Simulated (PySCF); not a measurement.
# C3H6OSSi: core binding energies at several levels of theory, part 3 of 4

PySCF 2.14.0. Atoms count from 0.

## Step 6: Core holes by ΔSCF: HF, X2C

Job settings and geometry (Å):

```
{"job": {"kind": "xps", "xc": "HF"}, "charge": 0, "multiplicity": 1}
C     -1.914407    -1.330732    -0.312705
C     -0.821238    -0.565585    -0.133421
C     -1.006362     0.776267     0.447692
O     -0.103902     1.550082     0.661308
S      0.797027    -1.097100    -0.562161
Si     2.161675     0.522544    -0.051772
H     -1.862346    -2.335800    -0.736506
H     -2.897807    -0.945763    -0.027894
H     -2.061879     1.043209     0.690068
H      2.315885     0.793486     1.402451
H      2.031250     1.750309    -0.881081
H      3.401654    -0.189281    -0.504805
```

Level: delta-SCF UKS HF, pcX-2 on the ionised atom, pcseg-1 elsewhere, spin-free X2C.

The log of the run:

```text
ground state, core basis on atom 0 (C), 153 functions
  cycle   1  E = -879.78055294  |g| = 7.54e-01
  cycle   2  E = -879.86995102  |g| = 5.98e-01
  cycle   3  E = -879.94009796  |g| = 8.33e-02
  cycle   4  E = -879.94315800  |g| = 2.77e-02
  cycle   5  E = -879.94350763  |g| = 8.40e-03
  cycle   6  E = -879.94356511  |g| = 4.32e-03
  cycle   7  E = -879.94357553  |g| = 1.69e-03
  cycle   8  E = -879.94357754  |g| = 6.14e-04
  cycle   9  E = -879.94357775  |g| = 1.60e-04
  E(ground) = -879.94357775 Eh
hole in C 1s of atom 0
  cycle   1  E = -868.65892752  |g| = 1.49e+00
  cycle   2  E = -868.93524400  |g| = 9.46e-01
  cycle   3  E = -869.24674644  |g| = 1.34e-01
  cycle   4  E = -869.25691235  |g| = 4.83e-02
  cycle   5  E = -869.25859615  |g| = 2.62e-02
  cycle   6  E = -869.25976566  |g| = 1.62e-02
  cycle   7  E = -869.26056814  |g| = 1.07e-02
  cycle   8  E = -869.26110879  |g| = 7.99e-03
  cycle   9  E = -869.26163645  |g| = 5.09e-03
  cycle  10  E = -869.26181891  |g| = 3.54e-03
  cycle  11  E = -869.26189037  |g| = 3.20e-03
  cycle  12  E = -869.26193793  |g| = 3.12e-03
  cycle  13  E = -869.26197766  |g| = 3.10e-03
  cycle  14  E = -869.26202402  |g| = 3.08e-03
  cycle  15  E = -869.26216985  |g| = 3.02e-03
  cycle  16  E = -869.26252159  |g| = 2.43e-03
  cycle  17  E = -869.26242379  |g| = 3.62e-03
  cycle  18  E = -869.26269371  |g| = 1.60e-03
  cycle  19  E = -869.26265042  |g| = 1.85e-03
  cycle  20  E = -869.26269679  |g| = 2.64e-04
  cycle  21  E = -869.26269589  |g| = 3.13e-04
  E(ion) = -869.26269589 Eh   <S^2> = 1.0239   hole on atom = 1.000   binding energy = 290.642 eV
ground state, core basis on atom 1 (C), 153 functions
  cycle   1  E = -879.94782096  |g| = 3.10e-02
  cycle   2  E = -879.94794675  |g| = 7.90e-03
  cycle   3  E = -879.94795875  |g| = 4.68e-03
  cycle   4  E = -879.94796393  |g| = 5.04e-04
  cycle   5  E = -879.94796403  |g| = 2.83e-04
  E(ground) = -879.94796403 Eh
hole in C 1s of atom 1
  cycle   1  E = -868.64357069  |g| = 1.51e+00
  cycle   2  E = -868.85857962  |g| = 1.02e+00
  cycle   3  E = -869.21334044  |g| = 1.73e-01
  cycle   4  E = -869.22637552  |g| = 6.03e-02
  cycle   5  E = -869.22840077  |g| = 2.67e-02
  cycle   6  E = -869.22969466  |g| = 1.93e-02
  cycle   7  E = -869.23111360  |g| = 1.59e-02
  cycle   8  E = -869.23276707  |g| = 1.41e-02
  cycle   9  E = -869.23436920  |g| = 1.07e-02
  cycle  10  E = -869.23576793  |g| = 6.60e-03
  cycle  11  E = -869.23582353  |g| = 6.03e-03
  cycle  12  E = -869.23602779  |g| = 5.11e-03
  cycle  13  E = -869.23617864  |g| = 5.09e-03
  cycle  14  E = -869.23656017  |g| = 3.73e-03
  cycle  15  E = -869.23675781  |g| = 2.17e-03
  cycle  16  E = -869.23679486  |g| = 1.19e-03
  cycle  17  E = -869.23679479  |g| = 7.50e-04
  cycle  18  E = -869.23680100  |g| = 4.60e-04
  E(ion) = -869.23680100 Eh   <S^2> = 1.2131   hole on atom = 1.000   binding energy = 291.466 eV
ground state, core basis on atom 2 (C), 153 functions
  cycle   1  E = -879.94809342  |g| = 3.25e-02
  cycle   2  E = -879.94823419  |g| = 8.25e-03
  cycle   3  E = -879.94824827  |g| = 3.75e-03
  cycle   4  E = -879.94825135  |g| = 6.66e-04
  cycle   5  E = -879.94825149  |g| = 3.17e-04
  E(ground) = -879.94825149 Eh
hole in C 1s of atom 2
  cycle   1  E = -868.57730002  |g| = 1.48e+00
  cycle   2  E = -868.70504128  |g| = 1.05e+00
  cycle   3  E = -869.09701305  |g| = 2.17e-01
  cycle   4  E = -869.11944262  |g| = 4.59e-02
  cycle   5  E = -869.12170423  |g| = 3.38e-02
  cycle   6  E = -869.12288872  |g| = 1.85e-02
  cycle   7  E = -869.12400258  |g| = 1.46e-02
  cycle   8  E = -869.12483254  |g| = 1.35e-02
  cycle   9  E = -869.12508937  |g| = 1.38e-02
  cycle  10  E = -869.12453932  |g| = 1.24e-02
  cycle  11  E = -869.12440221  |g| = 9.59e-03
  cycle  12  E = -869.12506717  |g| = 7.18e-03
  cycle  13  E = -869.12552004  |g| = 3.70e-03
  cycle  14  E = -869.12562598  |g| = 1.52e-03
  cycle  15  E = -869.12563425  |g| = 1.04e-03
  cycle  16  E = -869.12563684  |g| = 6.27e-04
  cycle  17  E = -869.12563867  |g| = 5.58e-04
  cycle  18  E = -869.12563962  |g| = 2.60e-04
  E(ion) = -869.12563962 Eh   <S^2> = 0.9884   hole on atom = 1.000   binding energy = 294.498 eV
ground state, core basis on atom 3 (O), 153 functions
  cycle   1  E = -879.97089929  |g| = 3.57e-02
  cycle   2  E = -879.97098134  |g| = 1.46e-02
  cycle   3  E = -879.97101077  |g| = 6.84e-03
  cycle   4  E = -879.97101871  |g| = 3.93e-04
  E(ground) = -879.97101871 Eh
hole in O 1s of atom 3
  cycle   1  E = -859.36854457  |g| = 2.20e+00
  cycle   2  E = -859.86190913  |g| = 1.24e+00
  cycle   3  E = -860.20818754  |g| = 1.22e-01
  cycle   4  E = -860.21446346  |g| = 3.85e-02
  cycle   5  E = -860.21546803  |g| = 1.80e-02
  cycle   6  E = -860.21589479  |g| = 6.99e-03
  cycle   7  E = -860.21599449  |g| = 4.23e-03
  cycle   8  E = -860.21607483  |g| = 4.09e-03
  cycle   9  E = -860.21611392  |g| = 4.16e-03
  cycle  10  E = -860.21599160  |g| = 3.75e-03
  cycle  11  E = -860.21567896  |g| = 2.18e-03
  cycle  12  E = -860.21561165  |g| = 9.84e-04
  cycle  13  E = -860.21560742  |g| = 3.45e-04
  E(ion) = -860.21560742 Eh   <S^2> = 0.7810   hole on atom = 1.000   binding energy = 537.572 eV
ground state, core basis on atom 4 (S), 164 functions
  cycle   1  E = -880.07927307  |g| = 1.05e-01
  cycle   2  E = -880.07959251  |g| = 2.86e-02
  cycle   3  E = -880.07968458  |g| = 1.75e-02
  cycle   4  E = -880.07974086  |g| = 1.29e-03
  cycle   5  E = -880.07974173  |g| = 5.43e-04
  cycle   6  E = -880.07974193  |g| = 1.67e-04
  E(ground) = -880.07974193 Eh
hole in S 1s of atom 4
  cycle   1  E = -787.83397333  |g| = 5.05e+00
  cycle   2  E = -788.86596157  |g| = 1.15e+00
  cycle   3  E = -789.01574537  |g| = 1.39e-01
  cycle   4  E = -789.02192526  |g| = 2.99e-02
  cycle   5  E = -789.02234007  |g| = 6.25e-03
  cycle   6  E = -789.02238173  |g| = 3.68e-03
  cycle   7  E = -789.02239447  |g| = 1.47e-03
  cycle   8  E = -789.02239857  |g| = 7.50e-04
  cycle   9  E = -789.02239955  |g| = 3.50e-04
  E(ion) = -789.02239955 Eh   <S^2> = 0.7537   hole on atom = 1.000   binding energy = 2477.796 eV
hole in S 2p of atom 4
  cycle   1  E = -873.43907672  |g| = 1.49e+00
  cycle   2  E = -873.80116015  |g| = 5.57e-01
  cycle   3  E = -873.86930376  |g| = 4.15e-02
  cycle   4  E = -873.87044061  |g| = 2.03e-02
  cycle   5  E = -873.87072818  |g| = 8.07e-03
  cycle   6  E = -873.87084108  |g| = 5.03e-03
  cycle   7  E = -873.87089092  |g| = 2.28e-03
  cycle   8  E = -873.87090613  |g| = 1.33e-03
  cycle   9  E = -873.87091154  |g| = 1.08e-03
  cycle  10  E = -873.87091571  |g| = 1.00e-03
[... 30 cycles left out ...]
  cycle  41  E = -873.87076126  |g| = 2.10e-03
  cycle  42  E = -873.87020521  |g| = 6.04e-03
  cycle  43  E = -873.87092161  |g| = 4.19e-03
  cycle  44  E = -873.87091965  |g| = 4.21e-03
  cycle  45  E = -873.87089946  |g| = 3.85e-03
  cycle  46  E = -873.87090978  |g| = 3.81e-03
  cycle  47  E = -873.87090770  |g| = 3.52e-03
  cycle  48  E = -873.87089347  |g| = 3.21e-03
  cycle  49  E = -873.87082967  |g| = 2.22e-03
  cycle  50  E = -873.87076692  |g| = 1.34e-03
hole again with damping 0.5
  cycle   1  E = -873.43907672  |g| = 1.49e+00
  cycle   2  E = -873.80116015  |g| = 5.57e-01
  cycle   3  E = -873.86415120  |g| = 1.74e-01
  cycle   4  E = -873.86954496  |g| = 6.19e-02
  cycle   5  E = -873.87032763  |g| = 2.62e-02
  cycle   6  E = -873.87069524  |g| = 9.03e-03
  cycle   7  E = -873.87083547  |g| = 4.69e-03
  cycle   8  E = -873.87089012  |g| = 2.54e-03
  cycle   9  E = -873.87090566  |g| = 1.39e-03
  cycle  10  E = -873.87091204  |g| = 1.06e-03
[... 60 cycles left out ...]
  cycle  71  E = -873.87077338  |g| = 1.39e-03
  cycle  72  E = -873.87075784  |g| = 1.45e-03
  cycle  73  E = -873.87078784  |g| = 1.44e-03
  cycle  74  E = -873.87088202  |g| = 2.77e-03
  cycle  75  E = -873.87075911  |g| = 1.82e-03
  cycle  76  E = -873.87077365  |g| = 1.92e-03
  cycle  77  E = -873.87078091  |g| = 2.03e-03
  cycle  78  E = -873.87078859  |g| = 2.12e-03
  cycle  79  E = -873.87078369  |g| = 2.14e-03
  cycle  80  E = -873.87078224  |g| = 2.14e-03
hole again, all orbitals by overlap
  cycle   1  E = -873.43907672  |g| = 1.49e+00
  cycle   2  E = -873.80116015  |g| = 5.57e-01
  cycle   3  E = -873.86415120  |g| = 1.74e-01
  cycle   4  E = -873.86954496  |g| = 6.19e-02
  cycle   5  E = -873.87032763  |g| = 2.62e-02
  cycle   6  E = -873.87069524  |g| = 9.03e-03
  cycle   7  E = -873.87083547  |g| = 4.69e-03
  cycle   8  E = -873.87089012  |g| = 2.54e-03
  cycle   9  E = -873.87090566  |g| = 1.39e-03
  cycle  10  E = -873.87091204  |g| = 1.06e-03
[... 60 cycles left out ...]
  cycle  71  E = -873.87077338  |g| = 1.39e-03
  cycle  72  E = -873.87075784  |g| = 1.45e-03
  cycle  73  E = -873.87078784  |g| = 1.44e-03
  cycle  74  E = -873.87088202  |g| = 2.77e-03
  cycle  75  E = -873.87075911  |g| = 1.82e-03
  cycle  76  E = -873.87077365  |g| = 1.92e-03
  cycle  77  E = -873.87078091  |g| = 2.03e-03
  cycle  78  E = -873.87078859  |g| = 2.12e-03
  cycle  79  E = -873.87078369  |g| = 2.14e-03
  cycle  80  E = -873.87078224  |g| = 2.14e-03
  E(ion) = -873.87078224 Eh   <S^2> = 0.7846   hole on atom = 1.001   binding energy = 168.954 eV
  2p3/2 = 168.537 eV   2p1/2 = 169.721 eV
ground state, core basis on atom 5 (Si), 164 functions
  cycle   1  E = -880.00988159  |g| = 7.28e-02
  cycle   2  E = -880.01008382  |g| = 7.71e-03
  cycle   3  E = -880.01009768  |g| = 2.50e-03
  cycle   4  E = -880.01009997  |g| = 9.70e-04
  cycle   5  E = -880.01010047  |g| = 3.54e-04
  E(ground) = -880.01010047 Eh
hole in Si 1s of atom 5
  cycle   1  E = -811.04854037  |g| = 4.32e+00
  cycle   2  E = -811.97922018  |g| = 1.03e+00
  cycle   3  E = -812.09925567  |g| = 1.19e-01
  cycle   4  E = -812.10491985  |g| = 4.20e-02
  cycle   5  E = -812.10582506  |g| = 1.04e-02
  cycle   6  E = -812.10590950  |g| = 5.10e-03
  cycle   7  E = -812.10594790  |g| = 2.34e-03
  cycle   8  E = -812.10596229  |g| = 1.27e-03
  cycle   9  E = -812.10596722  |g| = 6.91e-04
  cycle  10  E = -812.10596914  |g| = 3.15e-04
  E(ion) = -812.10596914 Eh   <S^2> = 0.7558   hole on atom = 1.000   binding energy = 1847.766 eV
hole in Si 2p of atom 5
  cycle   1  E = -875.76332971  |g| = 1.20e+00
  cycle   2  E = -876.04416043  |g| = 4.28e-01
  cycle   3  E = -876.08832604  |g| = 5.04e-02
  cycle   4  E = -876.08980738  |g| = 2.49e-02
  cycle   5  E = -876.09022293  |g| = 9.58e-03
  cycle   6  E = -876.09035013  |g| = 5.97e-03
  cycle   7  E = -876.09044802  |g| = 3.01e-03
  cycle   8  E = -876.09047996  |g| = 1.60e-03
  cycle   9  E = -876.09048946  |g| = 7.06e-04
  cycle  10  E = -876.09049134  |g| = 3.04e-04
  E(ion) = -876.09049134 Eh   <S^2> = 0.7680   hole on atom = 1.002   binding energy = 106.658 eV
  2p3/2 = 106.443 eV   2p1/2 = 107.038 eV
```

Run time: 1.9 min. Hardware: 1 thread of Arm Neoverse V2, shared host; peak memory 0.64 GiB.

**What went wrong.** The run did not converge. Numbers from the part that failed are no properties of the molecule.

## Step 7: X-ray photoelectron lines: SCAN, X2C

Same as in step 6 but for these lines:

```diff
@@ -1,2 +1,2 @@
-{"job": {"kind": "xps", "xc": "HF"}, "charge": 0, "multiplicity": 1}
+{"job": {"kind": "xps", "basis": "pcX-1"}, "charge": 0, "multiplicity": 1}
 C     -1.914407    -1.330732    -0.312705
```

With the program's defaults for keys left out, this is: delta-SCF UKS SCAN, pcX-1 on the ionised atom, pcseg-1 elsewhere, spin-free X2C.

The log of the run:

```text
ground state, core basis on atom 0 (C), 132 functions
  cycle   1  E = -882.21127812  |g| = 6.47e-01
  cycle   2  E = -881.73655440  |g| = 1.61e+00
  cycle   3  E = -882.28246268  |g| = 2.55e-01
  cycle   4  E = -882.29586599  |g| = 1.26e-01
  cycle   5  E = -882.29986135  |g| = 5.57e-02
  cycle   6  E = -882.30078962  |g| = 1.56e-02
  cycle   7  E = -882.30085309  |g| = 4.05e-03
  cycle   8  E = -882.30085798  |g| = 1.47e-03
  cycle   9  E = -882.30085874  |g| = 4.27e-04
  E(ground) = -882.35562290 Eh
hole in C 1s of atom 0
  cycle   1  E = -871.01963807  |g| = 1.51e+00
  cycle   2  E = -869.41463039  |g| = 2.20e+00
  cycle   3  E = -871.33978633  |g| = 6.87e-01
  cycle   4  E = -871.36824518  |g| = 7.16e-01
  cycle   5  E = -871.61045996  |g| = 1.49e-01
  cycle   6  E = -871.61530729  |g| = 1.10e-01
  cycle   7  E = -871.62160451  |g| = 2.90e-02
  cycle   8  E = -871.62211747  |g| = 6.30e-03
  cycle   9  E = -871.62215591  |g| = 2.57e-03
  cycle  10  E = -871.62216922  |g| = 1.63e-03
  cycle  11  E = -871.62217278  |g| = 1.11e-03
  cycle  12  E = -871.62217285  |g| = 4.61e-04
  E(ion) = -871.67631413 Eh   <S^2> = 0.7926   hole on atom = 1.000   binding energy = 290.599 eV
ground state, core basis on atom 1 (C), 132 functions
  cycle   1  E = -882.30035624  |g| = 5.75e-02
  cycle   2  E = -882.29624469  |g| = 1.30e-01
  cycle   3  E = -882.30107304  |g| = 1.96e-02
  cycle   4  E = -882.30115717  |g| = 1.08e-02
  cycle   5  E = -882.30118129  |g| = 3.58e-03
  cycle   6  E = -882.30117961  |g| = 7.12e-04
  cycle   7  E = -882.30117968  |g| = 3.05e-04
  E(ground) = -882.35622569 Eh
hole in C 1s of atom 1
  cycle   1  E = -870.98870296  |g| = 1.52e+00
  cycle   2  E = -867.43421719  |g| = 2.86e+00
  cycle   3  E = -871.11794781  |g| = 8.33e-01
  cycle   4  E = -871.19815235  |g| = 8.68e-01
  cycle   5  E = -871.54871405  |g| = 2.11e-01
  cycle   6  E = -871.56825356  |g| = 1.07e-01
  cycle   7  E = -871.57336504  |g| = 6.87e-02
  cycle   8  E = -871.57674435  |g| = 2.17e-02
  cycle   9  E = -871.57714229  |g| = 9.59e-03
  cycle  10  E = -871.57736584  |g| = 9.08e-03
  cycle  11  E = -871.57772430  |g| = 8.38e-03
  cycle  12  E = -871.57783883  |g| = 2.63e-03
  cycle  13  E = -871.57785713  |g| = 8.97e-04
  cycle  14  E = -871.57785945  |g| = 5.41e-04
  cycle  15  E = -871.57785930  |g| = 2.00e-04
  E(ion) = -871.63279637 Eh   <S^2> = 0.9015   hole on atom = 1.000   binding energy = 291.799 eV
ground state, core basis on atom 2 (C), 132 functions
  cycle   1  E = -882.29951386  |g| = 4.48e-02
  cycle   2  E = -882.29868499  |g| = 7.43e-02
  cycle   3  E = -882.29982044  |g| = 2.14e-02
  cycle   4  E = -882.29991360  |g| = 7.65e-03
  cycle   5  E = -882.29993209  |g| = 2.54e-03
  cycle   6  E = -882.29993140  |g| = 3.52e-04
  E(ground) = -882.35478180 Eh
hole in C 1s of atom 2
  cycle   1  E = -870.93858405  |g| = 1.50e+00
  cycle   2  E = -868.82009959  |g| = 2.39e+00
  cycle   3  E = -871.06110556  |g| = 8.53e-01
  cycle   4  E = -870.86995342  |g| = 9.82e-01
  cycle   5  E = -871.41439795  |g| = 3.85e-01
  cycle   6  E = -871.48167784  |g| = 2.08e-01
  cycle   7  E = -871.41891112  |g| = 3.44e-01
  cycle   8  E = -871.49670448  |g| = 1.50e-01
  cycle   9  E = -871.50526286  |g| = 1.06e-01
  cycle  10  E = -871.50898899  |g| = 8.51e-02
  cycle  11  E = -871.51290608  |g| = 5.35e-02
  cycle  12  E = -871.51436357  |g| = 3.53e-02
  cycle  13  E = -871.51504799  |g| = 1.93e-02
  cycle  14  E = -871.51532009  |g| = 6.74e-03
  cycle  15  E = -871.51536348  |g| = 1.90e-03
  cycle  16  E = -871.51536900  |g| = 1.27e-03
  cycle  17  E = -871.51537191  |g| = 1.08e-03
  cycle  18  E = -871.51537257  |g| = 7.58e-04
  cycle  19  E = -871.51537430  |g| = 2.61e-04
  E(ion) = -871.56929313 Eh   <S^2> = 1.3437   hole on atom = 1.000   binding energy = 293.488 eV
ground state, core basis on atom 3 (O), 132 functions
  cycle   1  E = -882.30298668  |g| = 4.10e-02
  cycle   2  E = -882.30231110  |g| = 6.62e-02
  cycle   3  E = -882.30319869  |g| = 2.04e-02
  cycle   4  E = -882.30326428  |g| = 7.62e-03
  cycle   5  E = -882.30327231  |g| = 4.54e-03
  cycle   6  E = -882.30327741  |g| = 5.71e-04
  cycle   7  E = -882.30327958  |g| = 1.27e-04
  E(ground) = -882.35581166 Eh
hole in O 1s of atom 3
  cycle   1  E = -861.67456898  |g| = 2.22e+00
  cycle   2  E = -860.47723816  |g| = 2.39e+00
  cycle   3  E = -862.07823245  |g| = 8.24e-01
  cycle   4  E = -861.90401319  |g| = 9.10e-01
  cycle   5  E = -862.48128043  |g| = 2.16e-01
  cycle   6  E = -862.44378276  |g| = 3.07e-01
  cycle   7  E = -862.49685464  |g| = 1.57e-01
  cycle   8  E = -862.51515466  |g| = 3.39e-02
  cycle   9  E = -862.51647766  |g| = 1.86e-02
  cycle  10  E = -862.51709494  |g| = 1.90e-02
  cycle  11  E = -862.51707974  |g| = 1.89e-02
  cycle  12  E = -862.51596045  |g| = 2.32e-02
  cycle  13  E = -862.51299211  |g| = 5.74e-02
  cycle  14  E = -862.51472440  |g| = 2.46e-02
  cycle  15  E = -862.51417827  |g| = 3.83e-02
  cycle  16  E = -862.51489046  |g| = 1.95e-02
  cycle  17  E = -862.51514418  |g| = 5.43e-03
  cycle  18  E = -862.51516691  |g| = 1.86e-03
  cycle  19  E = -862.51514237  |g| = 5.33e-03
  cycle  20  E = -862.51516177  |g| = 1.69e-03
  cycle  21  E = -862.51516234  |g| = 1.52e-03
  cycle  22  E = -862.51516341  |g| = 1.21e-03
  cycle  23  E = -862.51516472  |g| = 1.35e-04
  E(ion) = -862.56985367 Eh   <S^2> = 0.7882   hole on atom = 1.000   binding energy = 538.403 eV
ground state, core basis on atom 4 (S), 144 functions
  cycle   1  E = -882.44589651  |g| = 2.61e-01
  cycle   2  E = -882.44560429  |g| = 4.95e-02
  cycle   3  E = -882.44328706  |g| = 1.09e-01
  cycle   4  E = -882.44613701  |g| = 2.00e-02
  cycle   5  E = -882.44624797  |g| = 6.01e-03
  cycle   6  E = -882.44625728  |g| = 1.08e-03
  cycle   7  E = -882.44625577  |g| = 2.03e-04
  E(ground) = -882.48562171 Eh
hole in S 1s of atom 4
  cycle   1  E = -790.19961696  |g| = 5.08e+00
  cycle   2  E = -789.85194145  |g| = 2.40e+00
  cycle   3  E = -787.73466570  |g| = 2.09e+00
  cycle   4  E = -791.28263807  |g| = 4.85e-01
  cycle   5  E = -791.37652430  |g| = 2.90e-01
  cycle   6  E = -791.40000575  |g| = 2.13e-01
  cycle   7  E = -791.42195771  |g| = 7.60e-02
  cycle   8  E = -791.42422462  |g| = 3.90e-02
  cycle   9  E = -791.42486586  |g| = 5.75e-03
  cycle  10  E = -791.42487505  |g| = 3.09e-03
  cycle  11  E = -791.42487995  |g| = 7.99e-04
  cycle  12  E = -791.42488050  |g| = 2.66e-04
  E(ion) = -791.45679303 Eh   <S^2> = 0.7514   hole on atom = 1.000   binding energy = 2477.021 eV
hole in S 2p of atom 4
  cycle   1  E = -875.74890825  |g| = 1.51e+00
  cycle   2  E = -875.20861637  |g| = 1.54e+00
  cycle   3  E = -875.97920403  |g| = 6.46e-01
  cycle   4  E = -876.15769492  |g| = 3.18e-01
  cycle   5  E = -876.18192315  |g| = 1.89e-01
  cycle   6  E = -876.19650456  |g| = 6.52e-02
  cycle   7  E = -876.19862694  |g| = 2.31e-02
  cycle   8  E = -876.19892170  |g| = 5.16e-03
  cycle   9  E = -876.19893724  |g| = 1.42e-03
  cycle  10  E = -876.19893789  |g| = 7.17e-04
  cycle  11  E = -876.19893837  |g| = 4.49e-04
  E(ion) = -876.24506052 Eh   <S^2> = 0.7540   hole on atom = 1.001   binding energy = 169.814 eV
  2p3/2 = 169.234 eV   2p1/2 = 170.472 eV
ground state, core basis on atom 5 (Si), 144 functions
  cycle   1  E = -882.39602603  |g| = 1.84e-01
  cycle   2  E = -882.39538810  |g| = 6.19e-02
  cycle   3  E = -882.39365969  |g| = 9.36e-02
  cycle   4  E = -882.39627026  |g| = 2.76e-02
  cycle   5  E = -882.39646282  |g| = 8.59e-03
  cycle   6  E = -882.39647819  |g| = 2.98e-03
  cycle   7  E = -882.39648192  |g| = 3.46e-04
  E(ground) = -882.40985585 Eh
hole in Si 1s of atom 5
  cycle   1  E = -813.45178918  |g| = 4.35e+00
  cycle   2  E = -813.25692434  |g| = 2.22e+00
  cycle   3  E = -813.72617907  |g| = 1.04e+00
  cycle   4  E = -814.28950325  |g| = 6.13e-01
  cycle   5  E = -814.41844105  |g| = 4.47e-01
  cycle   6  E = -814.51116093  |g| = 1.11e-01
  cycle   7  E = -814.51531111  |g| = 5.74e-02
  cycle   8  E = -814.51693000  |g| = 2.08e-02
  cycle   9  E = -814.51713580  |g| = 9.27e-03
  cycle  10  E = -814.51718176  |g| = 1.59e-03
  cycle  11  E = -814.51718242  |g| = 4.85e-04
  E(ion) = -814.53982474 Eh   <S^2> = 0.7526   hole on atom = 1.000   binding energy = 1846.838 eV
hole in Si 2p of atom 5
  cycle   1  E = -878.10875580  |g| = 1.23e+00
  cycle   2  E = -877.74522103  |g| = 1.23e+00
  cycle   3  E = -878.30363776  |g| = 4.32e-01
  cycle   4  E = -878.40671914  |g| = 2.47e-01
  cycle   5  E = -878.42882919  |g| = 1.52e-01
  cycle   6  E = -878.43951099  |g| = 2.94e-02
  cycle   7  E = -878.43991991  |g| = 1.03e-02
  cycle   8  E = -878.43996261  |g| = 5.30e-03
  cycle   9  E = -878.43997624  |g| = 2.51e-03
  cycle  10  E = -878.43997882  |g| = 3.49e-04
  E(ion) = -878.46537649 Eh   <S^2> = 0.7523   hole on atom = 1.002   binding energy = 107.335 eV
  2p3/2 = 107.074 eV   2p1/2 = 107.697 eV
```

It took 48 s on 1 thread of Arm Neoverse V2, shared host; peak memory 0.55 GiB.

The holes in one table. −ε is the ground-state orbital energy:

```csv
hole,stands for,environment,ΔSCF (eV; 2p as the shell's mean),−ε (eV),⟨S²⟩
C1s on C0,C0,β carbon of a C=C–C=O unit,290.60,274.6,0.793
C1s on C1,C1,α carbon of a C=C–C=O unit,291.80 (doubtful),275.4,0.902
C1s on C2,C2,aldehyde carbonyl carbon,293.49 (doubtful),276.8,1.344
O1s on O3,O3,aldehyde oxygen,538.40,517.3,0.788
S1s on S4,S4,"sulfur bonded to C, Si",2477.02,2415.2,0.751
S2p on S4,S4,"sulfur bonded to C, Si",169.65,158.4,0.754
Si1s on Si5,Si5,"silicon bonded to S, 3 H",1846.84,1793.9,0.753
Si2p on Si5,Si5,"silicon bonded to S, 3 H",107.28,96.7,0.752
```

Doubtful: the ion did not converge, its hole moved, or its ⟨S²⟩ is well above 0.75.

With the spin-orbit splitting: S4 2p3/2 169.23, 2p1/2 170.47 eV; Si5 2p3/2 107.07, 2p1/2 107.70 eV. The table gives each 2p level as the mean over the whole 2p shell (two parts 2p3/2, one part 2p1/2), which differs a little from the single hole in the log.

[end of part 3 of 4]
